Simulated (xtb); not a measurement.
**BiI3 (SMILES [I][Bi]([I])[I]) at GFN-FF**

What is the energy change on altering one bond length of BiI3 at GFN-FF? 

The results are computed with xtb 6.7.1.

1 further run of the same task is left out (set aside as unsound or not needed).

### Step 1. Starting point

The species is BiI3 (4 atoms), meant as a singlet with charge 0. As SMILES, `[I][Bi]([I])[I]`. Geometry: a GFN2-xTB relaxation, a rough one for these elements and not checked as a minimum.

Bond lengths: Bi1–I2 2.783 Å, Bi1–I3 2.782 Å, Bi1–I4 2.781 Å. Angles: I2–Bi1–I3 96.8°, I2–Bi1–I4 96.8°, I3–Bi1–I4 96.9°.

### Step 2. Energy and gradient at GFN-FF

input.xyz

```xyz
4

Bi    -0.00562000     0.00505000     1.05111000
I      2.40479000    -0.02974000    -0.33993000
I     -1.17540000     2.09368000    -0.36578000
I     -1.22376000    -2.06899000    -0.34540000
```

On the command line:

```sh
xtb input.xyz --grad --gff | tee xtb.out
```

Standard output:

```text
* xtb version 6.7.1
[...]
         ::                     SUMMARY                     ::
         :::::::::::::::::::::::::::::::::::::::::::::::::::::
         :: total energy              -0.088112348963 Eh    ::
         :: gradient norm              0.006405986495 Eh/a0 ::
         ::.................................................::
         :: bond energy               -0.106745552270 Eh    ::
         :: angle energy               0.000200944660 Eh    ::
         :: torsion energy             0.000000000000 Eh    ::
         :: repulsion energy           0.027472615342 Eh    ::
         :: electrostat energy        -0.004763069176 Eh    ::
         :: dispersion energy         -0.004277287518 Eh    ::
         :: HB energy                  0.000000000000 Eh    ::
         :: XB energy                  0.000000000000 Eh    ::
         :: bonded atm energy          0.000000000000 Eh    ::
         :: external energy            0.000000000000 Eh    ::
         :: add. restraining           0.000000000000 Eh    ::
         :: total charge              -0.000000000000 e     ::
[...]
molecular dipole:
                 x           y           z       tot (Debye)
 q only:       -0.002       0.002       0.476       1.211
           -------------------------------------------------
          | TOTAL ENERGY               -0.088112348963 Eh   |
          | GRADIENT NORM               0.006405986495 Eh/α |
           -------------------------------------------------
########################################################################
[WARNING] Runtime exception occurred
-1- gfnff_setup: Could not read topology file.
########################################################################
[...]
```

Standard error:

```text
normal termination of xtb
```

Run time: 0.021 s. Hardware: 1 thread of Intel Xeon Platinum 8488C (Sapphire Rapids), shared host.

### Step 3. The distorted shape, same level

mol.coord

```
$coord
     -0.693879087071      0.019405597574      2.380616500568  bi
      4.544394487239     -0.056200454946     -0.642374601544  i
     -2.904442913135      3.966344273251     -0.296917548153  i
     -2.995830068522     -3.899961973945     -0.258404929734  i
$end
```

On the command line:

```sh
xtb mol.coord --gfnff --grad -P 1 > xtb.out 2> xtb.err
```

Standard output:

```text
* xtb version 6.7.1
[...]
         ::                     SUMMARY                     ::
         :::::::::::::::::::::::::::::::::::::::::::::::::::::
         :: total energy              -0.077863970037 Eh    ::
         :: gradient norm              0.027630247710 Eh/a0 ::
         ::.................................................::
         :: bond energy               -0.088301934572 Eh    ::
         :: angle energy               0.000164118965 Eh    ::
         :: torsion energy             0.000000000000 Eh    ::
         :: repulsion energy           0.019486615916 Eh    ::
         :: electrostat energy        -0.005046333483 Eh    ::
         :: dispersion energy         -0.004166436864 Eh    ::
         :: HB energy                  0.000000000000 Eh    ::
         :: XB energy                  0.000000000000 Eh    ::
         :: bonded atm energy          0.000000000000 Eh    ::
         :: external energy            0.000000000000 Eh    ::
         :: add. restraining           0.000000000000 Eh    ::
         :: total charge               0.000000000000 e     ::
[...]
molecular dipole:
                 x           y           z       tot (Debye)
 q only:       -0.069       0.003       0.505       1.297
           -------------------------------------------------
          | TOTAL ENERGY               -0.077863970037 Eh   |
          | GRADIENT NORM               0.027630247710 Eh/α |
           -------------------------------------------------
########################################################################
[WARNING] Runtime exception occurred
-1- gfnff_setup: Could not read topology file.
########################################################################
[...]
```

Standard error:

```text
normal termination of xtb
```

Wall time 0.021 s (1 thread of Intel Xeon Platinum 8488C (Sapphire Rapids), shared host).

### Step 4. Summary of results

At GFN-FF:

| quantity | value |
| --- | --- |
| first shape: steric energy (arbitrary zero) | -0.08811 Eh |
| first shape: dipole moment (from atomic charges) | 1.21 D |
| first shape: dispersion energy | -11.23 kJ/mol |
| first shape: largest force on an atom | 0.184 eV/Å |
| distorted shape: steric energy (arbitrary zero) | -0.07786 Eh |
| distorted shape: dipole moment (from atomic charges) | 1.30 D |
| distorted shape: dispersion energy | -10.94 kJ/mol |
| distorted shape: largest force on an atom | 1.016 eV/Å |
| energy change with the Bi1–I2 bond stretched from 2.783 to 3.201 Å | 0.279 eV |

With the Bi1–I2 bond stretched from 2.783 to 3.201 Å the energy rises by 0.28 eV (26.9 kJ/mol). The first shape isn't relaxed at this level, so the change isn't measured from a minimum.
